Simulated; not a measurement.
**Cr: the order of phases at one pressure**

Aim: bring Cr in several structures (bcc, hcp, diamond, beta tin, sc) to one pressure and rank them by enthalpy. The pressure is set by scaling the first phase. The runs shown use PAW.

Method: DFT, PBEsol, PAW with the program's default frozen-core files, scalar-relativistic.

1 further run of the same task is left out (it didn't finish). Runs told in other sessions of the task aren't counted.

### Step 1. Starting point

The structure is cubic, space group Im-3m (No. 229). Conventional cell: a = 2.816 Å, b = 2.816 Å, c = 2.816 Å, α = 90.00°, β = 90.00°, γ = 90.00°. Around Cr (site symmetry m-3m) lie 8 Cr at 2.44 Å.

Coordinates:

```
Cr
1.0
    -1.40824    1.40824    1.40824
     1.40824   -1.40824    1.40824
     1.40824    1.40824   -1.40824
Cr
1
Direct
  0.00000 0.00000 0.00000
```

### Step 2. Cell relaxed at zero pressure, PAW

input.yaml

```yaml
crystal:
  lattice:
    - [-1.408242197, 1.408242197, 1.408242197]
    - [1.408242197, -1.408242197, 1.408242197]
    - [1.408242197, 1.408242197, -1.408242197]
  atoms:
    - { symbol: Cr, position: [0.0, 0.0, 0.0], spin: 2.0 }
magnetization:
  spin_polarized: true
kpoints:
  mp_grid: { grid: [26, 26, 26] }
scf:
  occupations: { method: fermi_dirac, width: 0.05 }
hamiltonian:
  xc: pbesol
  pseudopotentials: { kind: paw }
output:
  forces: true
  stress: true
relax:
  f_tol: 0.005
  max_steps: 40
  cell: {}
```

Started as:

```
dft run input.yaml --threads 2 --pin off --max-ram 7168MiB --backend cpu --events-out ev --progress --plain --runs-dir out
```

Log, shortened:

```text
[...]
Pseudopotentials: kind: paw
Pseudopotential: Cr, paw, valence charge 14, recommended cutoff 420 eV (normal)
Functional definition: PBEsol
[...]
Crystal: 1 atoms, lattice volume = 11.171 Å³
Basis set: ecut = 420 eV, 225 PW (Γ), exchange–correlation on 36×36×36 points (8 copies of the dense FFT grid, shifted against one another)
Bands: 12, of which v1, the nominal top of the filled ones, is band 7 counted from 1 (6 counted from 0)
Symmetry: 48 space group operations
Space group: Im-3m (ITA 229), of the structure as read, at distance tolerance 2.2e-5 Å
Magnetic group: BNS 229.140 (UNI 1642), of the structure as read, at distance tolerance 2.2e-5 Å
k-points: 511 of 17576
[...]
Starting moments: Σ|m| = 2 μB on 1 of 1 site
[...]
SCF iter   1: F=—  HF=-3350.689118 eV  |F-HF|=—  |Δ(HF+E_count)|=         —  Δρ=2.07e-1 (↑2.07e-1 ↓7.51e-2)  dr2=5.65e0  dr2_m=8.83e-1  M=0.807 μB ∫|m|=0.807 μB  β_m=0.30  ethr=3.10e-3  ⟨swp⟩=4.0  Hψ=57501  notcnv=0
[...]
WARN: the starting moments were not kept: the SCF closed with an absolute magnetisation of 1.0e-7 μB, where they sum to 2 μB in size (1 site). That is at most 0.1 of that sum. Measured as dr2_m measures the in/out step, that magnetisation stands 5.2e-15 eV from none, at or under the [...]
relax step   1: F+E_penalty+E_count = -3349.19596137 eV  Δ(F+E_penalty+E_count) = +0.000e0 eV  max|allowed force component| = 0.000e0 eV/Å  Δτ_max = 0.0000 Å  P = -0.592 GPa  Ω = 11.171 Å³  (11 SCF iters, dr2 threshold 1.00e-7 eV, accepted)
[...]
Starting moments: Σ|m| = 2 μB on 1 of 1 site; this step starts from the density that it was given
[...]
SCF iter   6: F=-3349.196014 eV  HF=-3349.196014 eV  |F-HF|=4.90e-8  |Δ(HF+E_count)|=   2.21e-7  Δρ=1.32e-5 (↑1.26e-5 ↓1.32e-5)  dr2=6.03e-8  dr2_m=1.53e-11  M=0.000 μB ∫|m|=0.000 μB  β_m=0.96  ethr=4.10e-10  ⟨swp⟩=1.2  Hψ=36386  notcnv=0
```

### Step 3. The output, continued: cell relaxed at zero pressure

The log, continued, shortened:

```text
SCF iter   7: F=-3349.196014 eV  HF=-3349.196014 eV  |F-HF|=6.02e-10  |Δ(HF+E_count)|=   1.58e-8  Δρ=1.45e-6 (↑1.38e-6 ↓1.45e-6)  dr2=7.37e-10  dr2_m=3.97e-13  M=-0.000 μB ∫|m|=0.000 μB  ethr=4.10e-10  ⟨swp⟩=2.0  Hψ=35850  notcnv=0
[...]
relax step   2: F+E_penalty+E_count = -3349.19601391 eV  Δ(F+E_penalty+E_count) = -5.254e-5 eV  max|allowed force component| = 0.000e0 eV/Å  Δτ_max = 0.0000 Å  P = -0.131 GPa  Ω = 11.153 Å³  energy of the carried Pulay correction = +1.118e-5 eV  (7 SCF iters, dr2 threshold 1.00e-7 eV, accepted)
[...]
relax step   3: F+E_penalty+E_count = -3349.19601919 eV  Δ(F+E_penalty+E_count) = -5.278e-6 eV  max|allowed force component| = 0.000e0 eV/Å  Δτ_max = 0.0000 Å  P = -0.001 GPa  Ω = 11.148 Å³  energy of the carried Pulay correction = +1.434e-5 eV  (6 SCF iters, dr2 threshold 4.27e-8 eV, accepted)
[...]
Per-site moments (μB) at R_I (Å): [(-1.2855035401368431e-8, 1.005442172028803)]
Free energy (F): -3349.196006 eV
[...]
E sigma→0 (E₀):  -3349.192887 eV
Entropy (-TS):   -0.006238 eV (-6.238 meV/atom)
Fermi energy:    20.114320 eV
[...]
--- Forces (eV/Å), atoms counted from 1 ---
  atom   1  Cr    -0.00000000     0.00000000     0.00000000
[...]
--- Stress (GPa, compression-positive) ---
       -0.002321       0.000000       0.000000
        0.000000      -0.002321      -0.000000
        0.000000      -0.000000      -0.002321
  P = ⅓ Tr σ = -0.0023 GPa (-0.023 kbar)
--- Relaxed structure (3 steps of the walk, 3 accepted, 1 SCFs on fresh bases) ---
  F+E_penalty+E_count = -3349.19600621 eV   max|allowed force component| = 0.000e0 eV/Å   (the final SCF, on the basis selected at the relaxed cell)
  cell:  # Å, volume = 11.1475 Å³
    - [-1.4072540816374095, 1.4072540816374095, 1.4072540816374095]
    - [1.4072540816374095, -1.4072540816374095, 1.4072540816374095]
    - [1.4072540816374095, 1.4072540816374095, -1.4072540816374095]
  atoms:
    - { symbol: Cr, position: [0.0, 0.0, 0.0] }
```

It took 19 s on 2 threads of Arm Neoverse V2, shared host; peak memory 0.39 GiB.

Step by step:

| step | energy from step 1 (eV/cell) | largest force component (eV/Å) | pressure (GPa) | volume (Å³) |
| --- | --- | --- | --- | --- |
| 1 | 0.0000 | 0.0000 | -0.59 | 11.17 |
| 2 | -0.0001 | 0.0000 | -0.13 | 11.15 |
| 3 | -0.0001 | 0.0000 | 0.00 | 11.15 |
| 4 | 0.0000 | 0.0000 | 0.00 | 11.15 |

Step 1 is the start. Step 4 repeats the geometry before on a plane-wave basis chosen anew for that cell, so the energy can jump there without any move; the table keeps such jumps.

| input's cell | before | after | change |
| --- | --- | --- | --- |
| a (Å) | 2.439 | 2.437 | -0.1 % |
| b (Å) | 2.439 | 2.437 | -0.1 % |
| c (Å) | 2.439 | 2.437 | -0.1 % |
| volume (Å³/atom) | 11.17 | 11.15 | -0.2 % |

### Step 4. Volume scaled by 0.409, to set the pressure, PAW

input.yaml

```yaml
crystal:
  lattice:
    - [-1.0445926194, 1.0445926194, 1.0445926194]
    - [1.0445926194, -1.0445926194, 1.0445926194]
    - [1.0445926194, 1.0445926194, -1.0445926194]
  atoms:
    - { symbol: Cr, position: [0.0, 0.0, 0.0], spin: 2.0 }
magnetization:
  spin_polarized: true
kpoints:
  mp_grid: { grid: [26, 26, 26] }
scf:
  occupations: { method: fermi_dirac, width: 0.05 }
hamiltonian:
  xc: pbesol
  pseudopotentials: { kind: paw }
output:
  forces: true
  stress: true
  eigenvalues: true
```

Started as:

```
dft run input.yaml --threads 2 --pin off --max-ram 7168MiB --backend cpu --events-out ev --progress --plain --runs-dir out
```

Log, shortened:

```text
[...]
[... 3 set-up lines as earlier in the session ...]
[...]
Crystal: 1 atoms, lattice volume = 4.559 Å³
Basis set: ecut = 420 eV, 87 PW (Γ), exchange–correlation on 30×30×30 points (8 copies of the dense FFT grid, shifted against one another)
Bands: 12, of which v1, the nominal top of the filled ones, is band 7 counted from 1 (6 counted from 0)
[... 1 set-up line as earlier in the session ...]
Space group: Im-3m (ITA 229), of the structure as read, at distance tolerance 1.7e-5 Å
Magnetic group: BNS 229.140 (UNI 1642), of the structure as read, at distance tolerance 1.7e-5 Å
k-points: 511 of 17576
[...]
Starting moments: Σ|m| = 2 μB on 1 of 1 site
[...]
SCF iter   1: F=—  HF=-3316.463348 eV  |F-HF|=—  |Δ(HF+E_count)|=         —  Δρ=2.88e-1 (↑2.88e-1 ↓2.65e-1)  dr2=2.13e-1  dr2_m=3.03e0  M=0.130 μB ∫|m|=0.130 μB  β_m=0.30  ethr=1.52e-3  ⟨swp⟩=1.0  Hψ=81520  notcnv=0
[...]
WARN: the starting moments were not kept: the SCF closed with an absolute magnetisation of 2.9e-7 μB, where they sum to 2 μB in size (1 site). That is at most 0.1 of that sum. Measured as dr2_m measures the in/out step, that magnetisation stands 9.9e-14 eV from none, at or under the [...]
SCF converged after 10 iterations
Magnetization: -0.0000 μB (7.0000 up, 7.0000 down)
Absolute magnetization: 0.0000 μB (∫|ρ↑−ρ↓|, with the PAW one-centre terms)
Spin contamination: 0.0000 ħ² per cell (⟨S²⟩ above its minimum at these occupations)
Per-site moments (μB) at R_I (Å): [(-2.3655544419606657e-7, 0.7463310896300568)]
Free energy (F): -3335.289166 eV
[...]
E sigma→0 (E₀):  -3335.286334 eV
Entropy (-TS):   -0.005664 eV (-5.664 meV/atom)
Fermi energy:    52.091709 eV
[...]
--- Forces (eV/Å), atoms counted from 1 ---
  atom   1  Cr    -0.00000000     0.00000000    -0.00000000
[...]
--- Stress (GPa, compression-positive) ---
     1354.783959       0.000000       0.000000
       -0.000000    1354.783959      -0.000000
        0.000000       0.000000    1354.783959
  P = ⅓ Tr σ = 1354.7840 GPa (13547.840 kbar)
--- Band table (eV; the first three rows and the last of 1022) ---
  k-point 0 ↑: bands = ["-25.5436", "11.3287", "11.3287", "11.3287", "46.6156", "47.4963", "47.4963", "47.4963", "53.6417", "53.6417", "80.3970", "80.3970"]
[...]
```

Wall time 7.1 s (2 threads of Arm Neoverse V2, shared host); peak memory 0.31 GiB.

In short: pressure 1354.78 GPa; no gap; the start moments died away.

### Step 5. Bcc relaxed under pressure, PAW

Changes to input.yaml since step 4:

```diff
@@ -20 +20,5 @@
   eigenvalues: true
+relax:
+  f_tol: 0.005
+  max_steps: 40
+  cell: { p_target: 1400.0, stress_tol: 0.7 }
```

Started as:

```
dft run input.yaml --threads 2 --pin off --max-ram 7168MiB --backend cpu --events-out ev --progress --plain --runs-dir out
```

Log, shortened:

```text
[...]
[... 3 set-up lines as earlier in the session ...]
[...]
Crystal: 1 atoms, lattice volume = 4.559 Å³
Basis set: ecut = 420 eV, 87 PW (Γ), exchange–correlation on 30×30×30 points (8 copies of the dense FFT grid, shifted against one another)
Bands: 12, of which v1, the nominal top of the filled ones, is band 7 counted from 1 (6 counted from 0)
[... 2 set-up lines as earlier in the session ...]
Magnetic group: BNS 229.140 (UNI 1642), of the structure as read, at distance tolerance 1.7e-5 Å
k-points: 511 of 17576
[...]
Starting moments: Σ|m| = 2 μB on 1 of 1 site
[...]
SCF iter   1: F=—  HF=-3314.547591 eV  |F-HF|=—  |Δ(HF+E_count)|=         —  Δρ=2.12e-1 (↑2.12e-1 ↓1.95e-1)  dr2=1.83e-1  dr2_m=1.58e0  M=0.628 μB ∫|m|=0.628 μB  β_m=0.30  ethr=1.30e-3  ⟨swp⟩=1.0  Hψ=81520  notcnv=0
[...]
WARN: the starting moments were not kept: the SCF closed with an absolute magnetisation of 5.5e-8 μB, where they sum to 2 μB in size (1 site). That is at most 0.1 of that sum. Measured as dr2_m measures the in/out step, that magnetisation stands 2.5e-15 eV from none, at or under the [...]
relax step   1: F+E_penalty+E_count = -3335.28916562 eV  Δ(F+E_penalty+E_count) = +0.000e0 eV  max|allowed force component| = 0.000e0 eV/Å  Δτ_max = 0.0000 Å  P = +1354.784 GPa  Ω = 4.559 Å³  (10 SCF iters, dr2 threshold 1.00e-7 eV, accepted)
[...]
relax step   2: F+E_penalty+E_count = -3334.75258057 eV  Δ(F+E_penalty+E_count) = +5.366e-1 eV  max|allowed force component| = 0.000e0 eV/Å  Δτ_max = 0.0000 Å  P = +1407.458 GPa  Ω = 4.497 Å³  energy of the carried Pulay correction = +7.299e-4 eV  (7 SCF iters, dr2 threshold 1.00e-7 eV, accepted)
[...]
SCF iter   1: F=—  HF=-3334.828349 eV  |F-HF|=—  |Δ(HF+E_count)|=         —  Δρ=1.05e-3 (↑9.22e-4 ↓1.05e-3)  dr2=6.71e-5  dr2_m=6.03e-6  M=-0.001 μB ∫|m|=0.001 μB  β_m=0.65  ethr=4.83e-7  ⟨swp⟩=1.1  Hψ=69080  notcnv=0
```

### Step 6. More of the same log: bcc relaxed under pressure, PAW files

The log, continued, shortened:

```text
[...]
SCF iter   2: F=—  HF=-3334.828617 eV  |F-HF|=—  |Δ(HF+E_count)|=   2.68e-4  Δρ=3.86e-4 (↑3.86e-4 ↓2.82e-4)  dr2=6.58e-6  dr2_m=1.47e-6  M=-0.000 μB ∫|m|=0.000 μB  β_m=0.41  ethr=4.79e-7  ⟨swp⟩=2.1  Hψ=18404  notcnv=0
[...]
relax step   3: F+E_penalty+E_count = -3334.82889778 eV  Δ(F+E_penalty+E_count) = -7.632e-2 eV  max|allowed force component| = 0.000e0 eV/Å  Δτ_max = 0.0000 Å  P = +1399.951 GPa  Ω = 4.506 Å³  energy of the carried Pulay correction = +6.271e-4 eV  (7 SCF iters, dr2 threshold 1.00e-7 eV, accepted)
[...]
relax step   4: F+E_penalty+E_count = -3334.82824979 eV  Δ(F+E_penalty+E_count) = +6.480e-4 eV  max|allowed force component| = 0.000e0 eV/Å  Δτ_max = 0.0000 Å  P = +1400.042 GPa  Ω = 4.506 Å³  stress off target by 4.20e-2 GPa  SCF on the basis re-selected at this cell (its energy is not [...]
SCF converged after 6 iterations
[...]
--- Forces (eV/Å), atoms counted from 1 ---
  atom   1  Cr     0.00000000    -0.00000000    -0.00000000
[...]
--- Stress (GPa, compression-positive) ---
     1400.042003      -0.000000       0.000000
        0.000000    1400.042003       0.000000
        0.000000      -0.000000    1400.042003
  P = ⅓ Tr σ = 1400.0420 GPa (14000.420 kbar)
--- Band table (eV; the first three rows and the last of 1022) ---
  k-point 0 ↑: bands = ["-25.1589", "11.9592", "11.9592", "11.9592", "47.3959", "48.0055", "48.0055", "48.0055", "54.2252", "54.2252", "81.0562", "81.0562"]
[...]
--- Relaxed structure (3 steps of the walk, 3 accepted, 1 SCFs on fresh bases) ---
  F+E_penalty+E_count = -3334.82824979 eV   max|allowed force component| = 0.000e0 eV/Å   (the final SCF, on the basis selected at the relaxed cell)
  cell:  # Å, volume = 4.5057 Å³
    - [-1.0404816622714868, 1.0404816622714868, 1.0404816622714868]
    - [1.0404816622714868, -1.0404816622714868, 1.0404816622714868]
    - [1.0404816622714868, 1.0404816622714868, -1.0404816622714868]
  atoms:
    - { symbol: Cr, position: [0.0, 0.0, 0.0] }
```

Run time: 18 s. Hardware: 2 threads of Arm Neoverse V2, shared host; peak memory 0.33 GiB.

Step by step:

| step | energy from step 1 (eV/cell) | largest force component (eV/Å) | pressure (GPa) | volume (Å³) |
| --- | --- | --- | --- | --- |
| 1 | 0.0000 | 0.0000 | 1354.78 | 4.56 |
| 2 | 0.5366 | 0.0000 | 1407.46 | 4.50 |
| 3 | 0.4603 | 0.0000 | 1399.95 | 4.51 |
| 4 | 0.4609 | 0.0000 | 1400.04 | 4.51 |

Step 1 is the start. Step 4 repeats the geometry before on a plane-wave basis chosen anew for that cell, so the energy can jump there without any move; the table keeps such jumps.

| input's cell | before | after | change |
| --- | --- | --- | --- |
| a (Å) | 1.809 | 1.802 | -0.4 % |
| b (Å) | 1.809 | 1.802 | -0.4 % |
| c (Å) | 1.809 | 1.802 | -0.4 % |
| volume (Å³/atom) | 4.56 | 4.51 | -1.2 % |

This run gives: pressure 1400.04 GPa; no gap.

### Step 7. Hcp relaxed under pressure, PAW

input.yaml

```yaml
crystal:
  lattice:
    - [1.8662152467, 0.0, 0.0]
    - [-0.9331076234, 1.6161898126, 0.0]
    - [0.0, 0.0, 3.0232686996]
  atoms:
    - { symbol: Cr, position: [0.3333333333, 0.6666666667, 0.25], spin: 2.0 }
    - { symbol: Cr, position: [0.6666666667, 0.3333333333, 0.75], spin: 2.0 }
magnetization:
  spin_polarized: true
kpoints:
  mp_grid: { grid: [23, 23, 13] }
scf:
  occupations: { method: fermi_dirac, width: 0.05 }
hamiltonian:
  xc: pbesol
  pseudopotentials: { kind: paw }
output:
  forces: true
  stress: true
  eigenvalues: true
relax:
  f_tol: 0.005
  max_steps: 40
  cell: { p_target: 1400.0, stress_tol: 0.7 }
```

Started as:

```
dft run input.yaml --threads 2 --pin off --max-ram 7168MiB --backend cpu --events-out ev --progress --plain --runs-dir out
```

Log, shortened:

```text
[...]
[... 3 set-up lines as earlier in the session ...]
[...]
Crystal: 2 atoms, lattice volume = 9.119 Å³
Basis set: ecut = 420 eV, 185 PW (Γ), exchange–correlation on 30×30×48 points (8 copies of the dense FFT grid, shifted against one another)
Bands: 20, of which v1, the nominal top of the filled ones, is band 14 counted from 1 (13 counted from 0)
Symmetry: 24 space group operations
Space group: P63/mmc (ITA 194), of the structure as read, at distance tolerance 2.1e-5 Å
Magnetic group: BNS 194.263 (UNI 1493), of the structure as read, at distance tolerance 2.1e-5 Å
k-points: 392 of 6877
[...]
Starting moments: Σ|m| = 4 μB on 2 of 2 sites
[...]
SCF iter   1: F=—  HF=-6627.555154 eV  |F-HF|=—  |Δ(HF+E_count)|=         —  Δρ=1.52e-1 (↑1.52e-1 ↓1.34e-1)  dr2=4.53e-1  dr2_m=1.38e0  M=2.044 μB ∫|m|=2.044 μB  β_m=0.30  ethr=1.62e-3  ⟨swp⟩=1.0  Hψ=85882  notcnv=0
[...]
WARN: the starting moments were not kept: the SCF closed with an absolute magnetisation of 7.6e-9 μB, where they sum to 4 μB in size (2 sites). That is at most 0.1 of that sum. Measured as dr2_m measures the in/out step, that magnetisation stands 2.7e-17 eV from none, at or under the [...]
relax step   1: F+E_penalty+E_count = -6670.53779939 eV  Δ(F+E_penalty+E_count) = +0.000e0 eV  max|allowed force component| = 7.309e-16 eV/Å  Δτ_max = 0.0000 Å  P = +1272.111 GPa  Ω = 9.119 Å³  (12 SCF iters, dr2 threshold 1.00e-7 eV, accepted)
[...]
relax step   2: F+E_penalty+E_count = -6667.47016433 eV  Δ(F+E_penalty+E_count) = +3.068e0 eV  max|allowed force component| = 1.203e-16 eV/Å  Δτ_max = 0.0000 Å  P = +1421.911 GPa  Ω = 8.753 Å³  energy of the carried Pulay correction = +5.279e-3 eV  (8 SCF iters, dr2 threshold 2.00e-7 eV, accepted)
[...]
SCF iter   5: F=—  HF=-6667.924386 eV  |F-HF|=—  |Δ(HF+E_count)|=   2.80e-6  Δρ=4.45e-6 (↑4.45e-6 ↓4.42e-6)  dr2=1.63e-9  dr2_m=7.58e-10  M=-0.000 μB ∫|m|=0.000 μB  β_m=0.82  ethr=6.21e-10  ⟨swp⟩=2.0  Hψ=25317  notcnv=0
[...]
```

### Step 8. More of the same log: hcp relaxed under pressure, PAW files

The log, continued, shortened:

```text
SCF iter   6: F=-6667.924386 eV  HF=-6667.924386 eV  |F-HF|=7.19e-11  |Δ(HF+E_count)|=  5.41e-10  Δρ=2.03e-6 (↑1.63e-6 ↓2.03e-6)  dr2=1.57e-10  dr2_m=1.94e-10  M=-0.000 μB ∫|m|=0.000 μB  β_m=0.88  ethr=5.82e-12  ⟨swp⟩=1.4  Hψ=46974  notcnv=0
[...]
relax step   3: F+E_penalty+E_count = -6667.92438573 eV  Δ(F+E_penalty+E_count) = -4.542e-1 eV  max|allowed force component| = 2.961e-16 eV/Å  Δτ_max = 0.0000 Å  P = +1399.849 GPa  Ω = 8.804 Å³  energy of the carried Pulay correction = +4.520e-3 eV  (7 SCF iters, dr2 threshold 2.00e-7 eV, accepted)
[...]
relax step   5: F+E_penalty+E_count = -6667.92297863 eV  Δ(F+E_penalty+E_count) = -9.644e-4 eV  max|allowed force component| = 5.181e-16 eV/Å  Δτ_max = 0.0000 Å  P = +1400.004 GPa  Ω = 8.804 Å³  energy of the carried Pulay correction = +4.522e-3 eV  (4 SCF iters, dr2 threshold 2.00e-7 eV, accepted)
[...]
       -0.000000      -0.000000    1400.383824
  P = ⅓ Tr σ = 1400.4069 GPa (14004.069 kbar)
--- Band table (eV; the first three rows and the last of 784) ---
  k-point 0 ↑: bands = ["-24.3110", "-19.5282", "1.4485", "11.9022", "11.9022", "13.2621", "13.2621", "13.4422", "42.8130", "48.8837", "49.0169", "49.0169", "49.3370", "51.0737", "51.0737", "52.9908", "52.9908", "58.9432", "58.9432", "63.8826"]
[...]
--- Relaxed structure (5 steps of the walk, 5 accepted, 1 SCFs on fresh bases) ---
  F+E_penalty+E_count = -6667.91793021 eV   max|allowed force component| = 5.366e-16 eV/Å   (the final SCF, on the basis selected at the relaxed cell)
  cell:  # Å, volume = 8.8043 Å³
    - [1.8456137999448543, 2.8548818956407004e-11, 1.273309739079731e-29]
    - [-0.9228068999971512, 1.5983484363131002, 7.129072330026881e-19]
    - [-7.432056747037258e-34, 1.3335748725120755e-18, 2.9845723957816066]
  atoms:
    - { symbol: Cr, position: [0.33333333333333326, 0.6666666666666666, 0.25] }
    - { symbol: Cr, position: [0.6666666666666665, 0.3333333333333333, 0.7500000000000002] }
```

Wall time 45 s (2 threads of Arm Neoverse V2, shared host); peak memory 0.45 GiB.

The steps of the relaxation:

| step | energy from step 1 (eV/cell) | largest force component (eV/Å) | pressure (GPa) | volume (Å³) |
| --- | --- | --- | --- | --- |
| 1 | 0.0000 | 0.0000 | 1272.11 | 9.12 |
| 2 | 3.0676 | 0.0000 | 1421.91 | 8.75 |
| 3 | 2.6134 | 0.0000 | 1399.85 | 8.80 |
| 4 | 2.6158 | 0.0000 | 1399.99 | 8.80 |
| 5 | 2.6148 | 0.0000 | 1400.00 | 8.80 |
| 6 | 2.6199 | 0.0000 | 1400.41 | 8.80 |

Step 1 is the start. Step 6 repeats the geometry before on a plane-wave basis chosen anew for that cell, so the energy can jump there without any move; the table keeps such jumps.

| input's cell | before | after | change |
| --- | --- | --- | --- |
| a (Å) | 1.866 | 1.846 | -1.1 % |
| b (Å) | 1.866 | 1.846 | -1.1 % |
| c (Å) | 3.023 | 2.985 | -1.3 % |
| volume (Å³/atom) | 4.56 | 4.40 | -3.4 % |

Read from it: pressure 1400.41 GPa; no gap.

(Part 1 of 2 ends here.)
